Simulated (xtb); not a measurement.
**C2H5AlClN (SMILES C#[C][AlH-]([NH3+])[Cl]) at GFN2-xTB (GBSA ch2cl2, coordinate angle, coordinate atoms (1, 2, 3), force constant 0.5 in the program's units, held value 178 degree)**

Wanted: a geometry optimisation of C2H5AlClN. 

The results are computed with xtb 6.7.1.

4 further runs of the same task are left out: 4 set aside as unsound or not needed.

## Step 1: The structure to begin with

C2H5AlClN has 10 atoms, charge 0, and is taken as a singlet. SMILES: `C#[C][AlH-]([NH3+])[Cl]`. The shape comes from GFN2-xTB, which is rough for such elements, and wasn't checked as a minimum. The run starts from this shape.

Bond lengths: C1–C2 1.211 Å, C2–Al3 1.960 Å, Al3–N4 2.087 Å, Al3–Cl5 2.043 Å, C1–H6 1.056 Å, Al3–H7 1.546 Å, N4–H8 1.017 Å, N4–H9 1.018 Å, N4–H10 1.016 Å. Some angles: C1–C2–Al3 174.4°, C2–Al3–N4 95.8°, C2–Al3–Cl5 118.8°, N4–Al3–Cl5 102.6°, C2–C1–H6 178.8°, C2–Al3–H7 118.9°, N4–Al3–H7 97.8°, Cl5–Al3–H7 115.6°, Al3–N4–H8 114.2°, Al3–N4–H9 109.5°.

## Step 2: A structure relaxation at GFN2-xTB (GBSA ch2cl2, coordinate angle, coordinate atoms (1, 2, 3), force constant 0.5 in the program's units, held value 178 degree)

The input, detailed.inp:

```
$constrain
   force constant=0.5
   angle: 1, 2, 3, 178
$end
```

The input, coord:

```
$coord angs
    -2.0700200     1.5087000     0.7278100  C
    -1.0506600     1.0839900     0.2314600  C
     0.6265400     0.5710900    -0.6439300  Al
     0.7229700    -1.3390300     0.1916800  N
     0.6093100     0.1795300    -2.6493100  Cl
    -2.9595900     1.8622000     1.1738900  H
     1.9596500     1.1130300    -0.0802700  H
     1.5468000    -1.8714500    -0.0782100  H
    -0.1047800    -1.8684000    -0.0757800  H
     0.7197800    -1.2396500     1.2026500  H
$end
```

Run with:

```console
$ xtb coord -o sloppy --gfn2 -c 0 --gbsa ch2cl2 bar1M -I detailed.inp | tee run.log
```

The log of the run:

```text
* xtb version 6.7.1
[...]
      * Solvation model:               GBSA
        Solvent                        ch2cl2
[...]
        Solvent mass                       8.4930E+01 g/mol
[...]
          :  # basis functions                  37          :
[...]
          :  # electrons                        28          :
[...]
          :  Hamiltonian                  GFN2-xTB          :
[...]
          :  net charge                          0          :
          :  unpaired electrons                  0          :
[...]
   *** convergence criteria satisfied after 15 iterations ***
[...]
   *** GEOMETRY OPTIMIZATION CONVERGED AFTER 4 ITERATIONS ***
[...]
   *** convergence criteria satisfied after 3 iterations ***
[...]
         ::                     SUMMARY                     ::
         :::::::::::::::::::::::::::::::::::::::::::::::::::::
         :: total energy             -15.393314089754 Eh    ::
         :: w/o Gsasa/hb/shift       -15.388324498567 Eh    ::
         :: gradient norm              0.001403589420 Eh/a0 ::
         :: HOMO-LUMO gap              5.443019660285 eV    ::
         ::.................................................::
         :: SCC energy               -15.600864661027 Eh    ::
         :: -> isotropic ES            0.060324695111 Eh    ::
         :: -> anisotropic ES          0.008167098925 Eh    ::
         :: -> anisotropic XC          0.008718671997 Eh    ::
         :: -> dispersion             -0.006024360010 Eh    ::
         :: -> Gsolv                  -0.015116402738 Eh    ::
         ::    -> Gelec               -0.010126811551 Eh    ::
         ::    -> Gsasa               -0.012461666697 Eh    ::
         ::    -> Ghb                  0.000000000000 Eh    ::
         ::    -> Gshift               0.007472075510 Eh    ::
[...]
        14        2.0000           -0.3904565             -10.6249 (HOMO)
        15                         -0.1904292              -5.1818 (LUMO)
[...]
     #   Z          covCN         q      C6AA      α(0)
     1   6          1.910    -0.089    33.553     9.355
     2   6          1.821    -0.155    35.583     9.638
     3  13          3.243     0.283    95.276    19.890
     4   7          3.330    -0.275    27.101     7.732
     5  17          0.769    -0.298   108.495    15.933
     6   1          0.928     0.047     2.352     2.398
     7   1          0.880    -0.192    10.273     5.018
     8   1          0.860     0.226     0.982     1.553
     9   1          0.860     0.229     0.969     1.542
    10   1          0.860     0.223     0.997     1.564
[...]
molecular dipole:
                 x           y           z       tot (Debye)
 q only:        0.229      -2.136       1.470
   full:        0.040      -2.176       1.546       6.786
molecular quadrupole (traceless):
[...]
          | TOTAL ENERGY              -15.393314089754 Eh   |
          | GRADIENT NORM               0.001403589420 Eh/α |
          | HOMO-LUMO GAP               5.443019660285 eV   |
           -------------------------------------------------
[...]
```

Standard error:

```text
normal termination of xtb
```

Run time: 0.046 s. Hardware: 1 thread of Arm Neoverse V1, shared host.

Steps, from the record of the run:

```tsv
step	energy from the first frame kept (eV)
0	0.0000
1	-0.0705
2	-0.0734
3	-0.0740
```

After the run. Bond lengths: C1–C2 1.211 Å, C2–Al3 1.963 Å, Al3–N4 2.055 Å, Al3–Cl5 2.058 Å, C1–H6 1.056 Å, Al3–H7 1.552 Å, N4–H8 1.022 Å, N4–H9 1.023 Å, N4–H10 1.020 Å. Some angles: C1–C2–Al3 178.0°, C2–Al3–N4 98.7°, C2–Al3–Cl5 116.8°, N4–Al3–Cl5 104.5°, C2–C1–H6 178.9°, C2–Al3–H7 118.6°, N4–Al3–H7 101.3°, Cl5–Al3–H7 113.1°, Al3–N4–H8 115.0°, Al3–N4–H9 110.2°.

## Step 3: What came out

Level: GFN2-xTB (GBSA ch2cl2, coordinate angle, coordinate atoms (1, 2, 3), force constant 0.5 in the program's units, held value 178 degree).

| quantity | value |
| --- | --- |
| total energy at the end | -15.39331 Eh |
| dipole moment | 6.79 D |
| HOMO energy | -10.62 eV |
| LUMO energy | -5.18 eV |
| HOMO–LUMO gap | 5.44 eV |
| dispersion energy | -15.82 kJ/mol |
| solvent term in the energy | -39.7 kJ/mol |
| mean polarisability (D4 model) | 74.6 bohr³ |

In words: At the final geometry: Bond lengths: C1–C2 1.211 Å, C2–Al3 1.963 Å, Al3–N4 2.055 Å, Al3–Cl5 2.058 Å, C1–H6 1.056 Å, Al3–H7 1.552 Å, N4–H8 1.022 Å, N4–H9 1.023 Å, N4–H10 1.020 Å. Some angles: C1–C2–Al3 178.0°, C2–Al3–N4 98.7°, C2–Al3–Cl5 116.8°, N4–Al3–Cl5 104.5°, C2–C1–H6 178.9°, C2–Al3–H7 118.6°, N4–Al3–H7 101.3°, Cl5–Al3–H7 113.1°, Al3–N4–H8 115.0°, Al3–N4–H9 110.2°. Mulliken charges run from -0.30 on Cl5 to +0.28 on Al3.
